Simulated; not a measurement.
**LuBi (CsCl type): from bands to localised orbitals**

Aim: build maximally localised Wannier functions for LuBi (CsCl type) from several sets of trial orbitals, and check spreads and centres, and how well the models interpolate the bands. The runs, in order: PBE, anion s p, 4×4×4; PBE, anion s p, 6×6×6; PBE, anion p, 4×4×4; PBE, metal d and anion p, 4×4×4; PBE, metal d, 4×4×4; r2SCAN, anion s p, 4×4×4; r2SCAN, anion p, 4×4×4; r2SCAN, metal d, 4×4×4 (level, trial orbitals, Wannier mesh).

Method: plane waves, PAW.

1 further run of the same task is left out (it didn't finish).

**1. The system as given**

Symmetry: Pm-3m, No. 221, cubic system. Conventional cell: a = 3.819 Å, b = 3.819 Å, c = 3.819 Å, α = 90.00°, β = 90.00°, γ = 90.00°. Lu (site symmetry m-3m) is surrounded by 8 Bi at 3.31 Å. Around Bi (site symmetry m-3m) lie 8 Lu at 3.31 Å.

Coordinates:

```xyz
2
Lattice="3.8194 0.0000 0.0000 0.0000 3.8194 0.0000 0.0000 0.0000 3.8194" Properties=species:S:1:pos:R:3 pbc="T T T"
Lu    0.0000    0.0000    0.0000
Bi    1.9097    1.9097    1.9097
```

The cell was relaxed beforehand with r2SCAN; those runs aren't shown. No run includes spin-orbit coupling, which matters for Bi, Lu.

**2. PBE, anion s p, 4×4×4**

Input file input.yaml:

```yaml
crystal:
  lattice:
    - [3.8194134319, 0.0, 0.0]
    - [0.0, 3.8194134319, 0.0]
    - [0.0, 0.0, 3.8194134319]
  atoms:
    - { symbol: Lu, position: [0.0, 0.0, 0.0] }
    - { symbol: Bi, position: [0.5, 0.5, 0.5] }
kpoints:
  mp_grid: { grid: [6, 6, 6] }
  band_path:
    path:
      - [[0.0, 0.0, 0.0], [-1.866090876872e-51, 0.5, 8.404126177719e-36], [0.5, 0.5, 8.404126177719e-36], [0.0, 0.0, 0.0], [0.5, 0.5, 0.5], [-1.866090876872e-51, 0.5, 8.404126177719e-36]]
      - [[0.5, 0.5, 0.5], [0.5, 0.5, 8.404126177719e-36]]
    npoints: 10
hamiltonian:
  xc: pbe
scf:
  occupations: { method: fermi_dirac, width: 0.02 }
  n_extra_bands: 6
output:
  forces: false
  stress: false
  eigenvalues: true
  wannier:
    kmesh: [4, 4, 4]
    projections: [{ species: Bi, l: s, shell: 6 }, { species: Bi, l: p, shell: 6 }]
    minimise: true
    write_hr: true
    conv_tol: 1.0e-08
    max_iter: 3000
```

Command:

```console
dft run input.yaml --threads 4 --pin off --max-ram 3686MiB --backend cpu --events-out ev --progress --plain --runs-dir out
```

Log (excerpt; [...] marks lines left out):

```text
Warning: RAYON_NUM_THREADS=4 ignored (pool sized by the plan → 4); use --threads N
Lu: projections on atomic orbitals take those of the free atom [Kr 4d10] 4f14 5s2 5p6 5d1 6s2, of charge +0.00 (hamiltonian.pseudopotentials.projection_atoms); the dataset's partial waves leave at most 5.1e-5 of an orbital's norm unspanned inside its sphere
scf.n_extra_bands = 6 over 20 filled bands (N_el = 40.0): the run solves 26 bands
[...]
Pseudopotentials: kind: paw
Pseudopotential: Lu, paw, valence charge 25, recommended cutoff 420 eV (normal), Lu.paw
Pseudopotential: Bi, paw, valence charge 15, recommended cutoff 420 eV (normal), Bi.paw
Functional definition: PBE
[...]
Crystal: 2 atoms, lattice volume = 55.717 Å³
[...]
NSCF: frozen V_eff on 13 k-points
the Wannier pass solved 13 of the 64 points of its mesh, and has the states at the others by symmetry: states obtained by the crystal's operations at points that were solved too leave a residual of 4.74e-13 eV (read by the count's bands and the next), within 4.17e-6 eV
SCF converged after 9 iterations
Free energy (F): -27129.834964 eV
[...]
E sigma→0 (E₀):  -27129.832867 eV
Entropy (-TS):   -0.004194 eV (-2.097 meV/atom)
Fermi energy:    14.189499 eV
[...]
--- Band table (eV; the first three rows and the last of 20) ---
[... band rows left out ...]
[...]
Wannier search: line search 1 of at most 3000: gauge-dependent spread (as the search counts it) 2.8874837 Å², largest recent change 1.4e-1 Å² and fall left 9.9e-5 Å² against conv_tol 1.0e-8 Å², 0 stops escaped
```

Run time: 2.5 s. Hardware: 4 threads of Arm Neoverse V1, shared host; peak memory 0.34 GiB.

wannier.win names the bands that the functions span: 10, combinations of 11-23 (counted from 1; 20 are filled by count, though the bands overlap). Combinations are drawn from entangled bands, so such a model needn't follow any one band.

The head of wannier.spreads.toml:

```toml
omega_i_ang2 = 11.10963451635454
omega_d_ang2 = 0.0011311433386889129
omega_od_ang2 = 1.848631106952319
omega_total_ang2 = 12.959396766645547
least_projectability = 0.6552218664341593
b_vectors_match_mmn = true
n_iter = 40
converged = true
rejected_fitted_steps = 0
```

The functions (centres in Å, on-site energies from the highest level of the last filled band):

| n | x | y | z | spread (Å²) | on-site (eV) | nearest atoms | distance (Å) |
| --- | --- | --- | --- | --- | --- | --- | --- |
| 1 | 1.505 | 1.505 | 1.505 | 3.034 | -5.438 | Bi2 | 0.70 |
| 2 | 1.807 | 1.807 | 2.550 | 3.308 | -4.605 | Bi2 | 0.66 |
| 3 | 2.550 | 1.807 | 1.807 | 3.309 | -4.605 | Bi2 | 0.66 |
| 4 | 1.807 | 2.550 | 1.807 | 3.309 | -4.605 | Bi2 | 0.66 |

The largest hoppings ⟨m, 0|H|n, R⟩, one of each Hermitian pair (signs follow the phases of the functions):

| m | n | R | distance (Å) | t (eV) |
| --- | --- | --- | --- | --- |
| 1 | 2 | 0 0 0 | 1.13 | -2.263 |
| 1 | 4 | 0 0 0 | 1.13 | -2.262 |
| 1 | 3 | 0 0 0 | 1.13 | -2.262 |
| 2 | 4 | 0 0 0 | 1.05 | -1.890 |
| 2 | 3 | 0 0 0 | 1.05 | -1.890 |
| 3 | 4 | 0 0 0 | 1.05 | -1.890 |
| 2 | 1 | 0 0 1 | 2.81 | -0.767 |
| 3 | 1 | 1 0 0 | 2.81 | -0.766 |
| 4 | 1 | 0 1 0 | 2.81 | -0.766 |
| 4 | 4 | 0 1 0 | 3.82 | 0.760 |
| 3 | 3 | 1 0 0 | 3.82 | 0.760 |
| 2 | 2 | 0 0 1 | 3.82 | 0.759 |
| 4 | 2 | 0 1 0 | 3.16 | -0.312 |
| 3 | 2 | 1 0 0 | 3.16 | -0.312 |

Interpolated bands at the corners of the path, eV from the highest level of the last filled band:

| point | e1 | e2 | e3 | e4 |
| --- | --- | --- | --- | --- |
| Γ | -12.58 | 0.00 | 0.00 | 0.00 |
| X | -11.34 | -6.15 | -0.95 | -0.95 |
| M | -10.82 | -3.81 | -3.81 | 1.85 |
| Γ | -12.58 | 0.00 | 0.00 | 0.00 |
| R | -9.86 | -4.15 | -4.15 | -4.15 |
| X | -11.34 | -6.15 | -0.95 | -0.95 |
| R | -9.86 | -4.15 | -4.15 | -4.15 |
| M | -10.82 | -3.81 | -3.81 | 1.85 |

Along the path each interpolated band stays within 0.06, 0.68, 0.70, 0.72 eV of the nearest computed level, from the lowest band up.

**3. PBE, anion s p, 6×6×6**

Edit input.yaml of step 2 so:

```diff
@@ -25,3 +25,3 @@
   wannier:
-    kmesh: [4, 4, 4]
+    kmesh: [6, 6, 6]
     projections: [{ species: Bi, l: s, shell: 6 }, { species: Bi, l: p, shell: 6 }]
```

Command:

```console
dft run input.yaml --threads 4 --pin off --max-ram 3686MiB --backend cpu --events-out ev --progress --plain --runs-dir out
```

Log (excerpt; [...] marks lines left out):

```text
Warning: RAYON_NUM_THREADS=4 ignored (pool sized by the plan → 4); use --threads N
Lu: projections on atomic orbitals take those of the free atom [Kr 4d10] 4f14 5s2 5p6 5d1 6s2, of charge +0.00 (hamiltonian.pseudopotentials.projection_atoms); the dataset's partial waves leave at most 5.1e-5 of an orbital's norm unspanned inside its sphere
scf.n_extra_bands = 6 over 20 filled bands (N_el = 40.0): the run solves 26 bands
[...]
[... 1 set-up line as earlier in the session ...]
[...]
SCF converged after 9 iterations
Free energy (F): -27129.834964 eV
[...]
E sigma→0 (E₀):  -27129.832867 eV
Entropy (-TS):   -0.004194 eV (-2.097 meV/atom)
Fermi energy:    14.189499 eV
[...]
--- Band table (eV; the first three rows and the last of 20) ---
[... band rows left out ...]
[...]
Wannier search: line search 1 of at most 3000: gauge-dependent spread (as the search counts it) 3.0770342 Å², largest recent change 2.7e-1 Å² and fall left 8.8e-4 Å² against conv_tol 1.0e-8 Å², 0 stops escaped
```

Wall time 3.4 s (4 threads of Arm Neoverse V1, shared host); peak memory 0.41 GiB.

wannier.win names the bands that the functions span: 10, combinations of 11-23 (counted from 1; 20 are filled by count, though the bands overlap). Combinations are drawn from entangled bands, so such a model needn't follow any one band.

The head of wannier.spreads.toml:

```toml
omega_i_ang2 = 13.496609555144573
omega_d_ang2 = 0.000937890768749121
omega_od_ang2 = 1.935504763615069
omega_total_ang2 = 15.433052209528391
least_projectability = 0.5903284903595478
b_vectors_match_mmn = true
n_iter = 41
converged = true
rejected_fitted_steps = 0
```

The functions (centres in Å, on-site energies from the highest level of the last filled band):

| n | x | y | z | spread (Å²) | on-site (eV) | nearest atoms | distance (Å) |
| --- | --- | --- | --- | --- | --- | --- | --- |
| 1 | 1.514 | 1.514 | 1.515 | 3.585 | -5.449 | Bi2 | 0.68 |
| 2 | 1.809 | 1.809 | 2.524 | 3.950 | -4.642 | Bi2 | 0.63 |
| 3 | 2.524 | 1.809 | 1.809 | 3.949 | -4.643 | Bi2 | 0.63 |
| 4 | 1.809 | 2.524 | 1.809 | 3.949 | -4.643 | Bi2 | 0.63 |

Along the path each interpolated band stays within 0.02, 0.52, 0.63, 0.63 eV of the nearest computed level, from the lowest band up.

**4. PBE, anion p, 4×4×4**

Edit input.yaml of step 3 so:

```diff
@@ -25,4 +25,4 @@
   wannier:
-    kmesh: [6, 6, 6]
-    projections: [{ species: Bi, l: s, shell: 6 }, { species: Bi, l: p, shell: 6 }]
+    kmesh: [4, 4, 4]
+    projections: [{ species: Bi, l: p, shell: 6 }]
     minimise: true
```

Command:

```console
dft run input.yaml --threads 4 --pin off --max-ram 3686MiB --backend cpu --events-out ev --progress --plain --runs-dir out
```

Log (excerpt; [...] marks lines left out):

```text
Warning: RAYON_NUM_THREADS=4 ignored (pool sized by the plan → 4); use --threads N
Lu: projections on atomic orbitals take those of the free atom [Kr 4d10] 4f14 5s2 5p6 5d1 6s2, of charge +0.00 (hamiltonian.pseudopotentials.projection_atoms); the dataset's partial waves leave at most 5.1e-5 of an orbital's norm unspanned inside its sphere
scf.n_extra_bands = 6 over 20 filled bands (N_el = 40.0): the run solves 26 bands
[...]
[... 1 set-up line as earlier in the session ...]
[...]
SCF converged after 9 iterations
Free energy (F): -27129.834964 eV
[...]
E sigma→0 (E₀):  -27129.832867 eV
Entropy (-TS):   -0.004194 eV (-2.097 meV/atom)
Fermi energy:    14.189499 eV
[...]
--- Band table (eV; the first three rows and the last of 20) ---
[... band rows left out ...]
[...]
Wannier search: line search 1 of at most 3000: gauge-dependent spread (as the search counts it) 0.0906121 Å², largest recent change 6.9e-17 Å² and fall left 3.9e-21 Å² against conv_tol 1.0e-8 Å², 0 stops escaped
```

Wall time 2.4 s (4 threads of Arm Neoverse V1, shared host); peak memory 0.34 GiB.

wannier.win names the bands that the functions span: combinations of 11-23 (counted from 1; 20 are filled by count, though the bands overlap). Combinations are drawn from entangled bands, so such a model needn't follow any one band.

The head of wannier.spreads.toml:

```toml
omega_i_ang2 = 12.507123740308561
omega_d_ang2 = 0.0000000000000000000000658028231395761
omega_od_ang2 = 0.09061214408987887
omega_total_ang2 = 12.59773588439844
least_projectability = 0.6552218664639214
b_vectors_match_mmn = true
n_iter = 5
converged = true
rejected_fitted_steps = 0
```

The functions (centres in Å, on-site energies from the highest level of the last filled band):

| n | x | y | z | spread (Å²) | on-site (eV) | nearest atoms | distance (Å) |
| --- | --- | --- | --- | --- | --- | --- | --- |
| 1 | 1.910 | 1.910 | 1.910 | 4.199 | -2.687 | Bi2 | 0.00 |
| 2 | 1.910 | 1.910 | 1.910 | 4.199 | -2.687 | Bi2 | 0.00 |
| 3 | 1.910 | 1.910 | 1.910 | 4.199 | -2.687 | Bi2 | 0.00 |

The largest hoppings ⟨m, 0|H|n, R⟩, one of each Hermitian pair (signs follow the phases of the functions):

| m | n | R | distance (Å) | t (eV) |
| --- | --- | --- | --- | --- |
| 2 | 2 | 1 0 0 | 3.82 | 1.085 |
| 1 | 1 | 0 0 1 | 3.82 | 1.085 |
| 3 | 3 | 0 1 0 | 3.82 | 1.085 |
| 1 | 1 | 1 0 0 | 3.82 | -0.243 |
| 2 | 2 | 0 1 0 | 3.82 | -0.243 |
| 2 | 2 | 0 0 1 | 3.82 | -0.243 |
| 3 | 3 | 0 0 1 | 3.82 | -0.243 |
| 1 | 1 | 0 1 0 | 3.82 | -0.243 |
| 3 | 3 | 1 0 0 | 3.82 | -0.243 |
| 1 | 1 | 1 -1 -1 | 6.62 | 0.100 |
| 2 | 2 | 1 1 1 | 6.62 | 0.100 |
| 2 | 2 | 1 -1 1 | 6.62 | 0.100 |
| 3 | 3 | 1 -1 1 | 6.62 | 0.100 |
| 1 | 1 | 1 1 -1 | 6.62 | 0.100 |

Interpolated bands at the corners of the path, eV from the highest level of the last filled band:

| point | e1 | e2 | e3 |
| --- | --- | --- | --- |
| Γ | 0.00 | 0.00 | 0.00 |
| X | -6.15 | -0.95 | -0.95 |
| M | -3.81 | -3.81 | 1.85 |
| Γ | 0.00 | 0.00 | 0.00 |
| R | -4.15 | -4.15 | -4.15 |
| X | -6.15 | -0.95 | -0.95 |
| R | -4.15 | -4.15 | -4.15 |
| M | -3.81 | -3.81 | 1.85 |

Along the path each interpolated band stays within 0.67, 0.73, 0.73 eV of the nearest computed level, from the lowest band up.

**5. PBE, metal d and anion p, 4×4×4**

Edit input.yaml of step 4 so:

```diff
@@ -26,3 +26,3 @@
     kmesh: [4, 4, 4]
-    projections: [{ species: Bi, l: p, shell: 6 }]
+    projections: [{ species: Lu, l: d, shell: 5 }, { species: Bi, l: p, shell: 6 }]
     minimise: true
```

Command:

```console
dft run input.yaml --threads 4 --pin off --max-ram 3686MiB --backend cpu --events-out ev --progress --plain --runs-dir out
```

Log (excerpt; [...] marks lines left out):

```text
Warning: RAYON_NUM_THREADS=4 ignored (pool sized by the plan → 4); use --threads N
Lu: projections on atomic orbitals take those of the free atom [Kr 4d10] 4f14 5s2 5p6 5d1 6s2, of charge +0.00 (hamiltonian.pseudopotentials.projection_atoms); the dataset's partial waves leave at most 5.1e-5 of an orbital's norm unspanned inside its sphere
scf.n_extra_bands = 6 over 20 filled bands (N_el = 40.0): the run solves 26 bands
[...]
[... 1 set-up line as earlier in the session ...]
[...]
SCF converged after 9 iterations
Free energy (F): -27129.834964 eV
[...]
E sigma→0 (E₀):  -27129.832867 eV
Entropy (-TS):   -0.004194 eV (-2.097 meV/atom)
Fermi energy:    14.189499 eV
[...]
--- Band table (eV; the first three rows and the last of 20) ---
[... band rows left out ...]
[...]
Wannier search: line search 1 of at most 3000: gauge-dependent spread (as the search counts it) 3.0012353 Å², largest recent change 5.2e-1 Å² and fall left 2.3e-3 Å² against conv_tol 1.0e-8 Å², 0 stops escaped
```

Wall time 3.5 s (4 threads of Arm Neoverse V1, shared host); peak memory 0.35 GiB.

wannier.win names the bands that the functions span: combinations of 11-29 (counted from 1; 20 are filled by count, though the bands overlap). Combinations are drawn from entangled bands, so such a model needn't follow any one band.

The head of wannier.spreads.toml:

```toml
omega_i_ang2 = 21.92038985306924
omega_d_ang2 = 0.00000000000000000000000011556252428196046
omega_od_ang2 = 2.9979496256493094
omega_total_ang2 = 24.918339478718547
least_projectability = 0.4327911823839855
b_vectors_match_mmn = true
n_iter = 9
converged = true
rejected_fitted_steps = 0
```

The functions (centres in Å, on-site energies from the highest level of the last filled band):

| n | x | y | z | spread (Å²) | on-site (eV) | nearest atoms | distance (Å) |
| --- | --- | --- | --- | --- | --- | --- | --- |
| 1 | 0.000 | 0.000 | 0.000 | 2.796 | 1.255 | Lu1 | 0.00 |
| 2 | 0.000 | 0.000 | 0.000 | 2.968 | 2.196 | Lu1 | 0.00 |
| 3 | 0.000 | 0.000 | 0.000 | 2.968 | 2.196 | Lu1 | 0.00 |
| 4 | 0.000 | 0.000 | 0.000 | 2.797 | 1.257 | Lu1 | 0.00 |
| 5 | 0.000 | 0.000 | 0.000 | 2.968 | 2.196 | Lu1 | 0.00 |
| 6 | 1.910 | 1.910 | 1.910 | 3.471 | -1.318 | Bi2 | 0.00 |
| 7 | 1.910 | 1.910 | 1.910 | 3.474 | -1.311 | Bi2 | 0.00 |
| 8 | 1.910 | 1.910 | 1.910 | 3.474 | -1.311 | Bi2 | 0.00 |

The largest hoppings ⟨m, 0|H|n, R⟩, one of each Hermitian pair (signs follow the phases of the functions):

| m | n | R | distance (Å) | t (eV) |
| --- | --- | --- | --- | --- |
| 6 | 6 | 0 0 1 | 3.82 | 1.245 |
| 8 | 8 | 0 1 0 | 3.82 | 1.241 |
| 7 | 7 | 1 0 0 | 3.82 | 1.241 |
| 1 | 1 | 0 0 1 | 3.82 | -0.859 |
| 4 | 4 | 1 0 0 | 3.82 | -0.583 |
| 4 | 4 | 0 1 0 | 3.82 | -0.583 |
| 7 | 3 | 1 0 1 | 3.31 | 0.528 |
| 7 | 3 | 0 1 0 | 3.31 | -0.528 |

Interpolated bands at the corners of the path, eV from the highest level of the last filled band:

| point | e1 | e2 | e3 | e4 | e5 | e6 | e7 | e8 |
| --- | --- | --- | --- | --- | --- | --- | --- | --- |
| Γ | -0.80 | -0.80 | 0.00 | 0.00 | 0.00 | 3.03 | 3.03 | 3.03 |
| X | -6.14 | -0.95 | -0.95 | -0.24 | 3.09 | 3.94 | 6.03 | 6.03 |
| M | -3.81 | -3.81 | -1.68 | 1.60 | 1.60 | 1.85 | 2.11 | 4.39 |
| Γ | -0.80 | -0.80 | 0.00 | 0.00 | 0.00 | 3.03 | 3.03 | 3.03 |
| R | -4.15 | -4.15 | -4.15 | 4.52 | 4.52 | 6.38 | 6.38 | 6.38 |
| X | -6.14 | -0.95 | -0.95 | -0.24 | 3.09 | 3.94 | 6.03 | 6.03 |
| R | -4.15 | -4.15 | -4.15 | 4.52 | 4.52 | 6.38 | 6.38 | 6.38 |
| M | -3.81 | -3.81 | -1.68 | 1.60 | 1.60 | 1.85 | 2.11 | 4.39 |

Along the path each interpolated band stays within 0.36, 0.18, 0.52, 1.52, 1.53, 1.86, 1.86, 1.86 eV of the nearest computed level, from the lowest band up.

Misses of an eV or more mean that the model does not follow those bands.

[end of part 1 of 3]
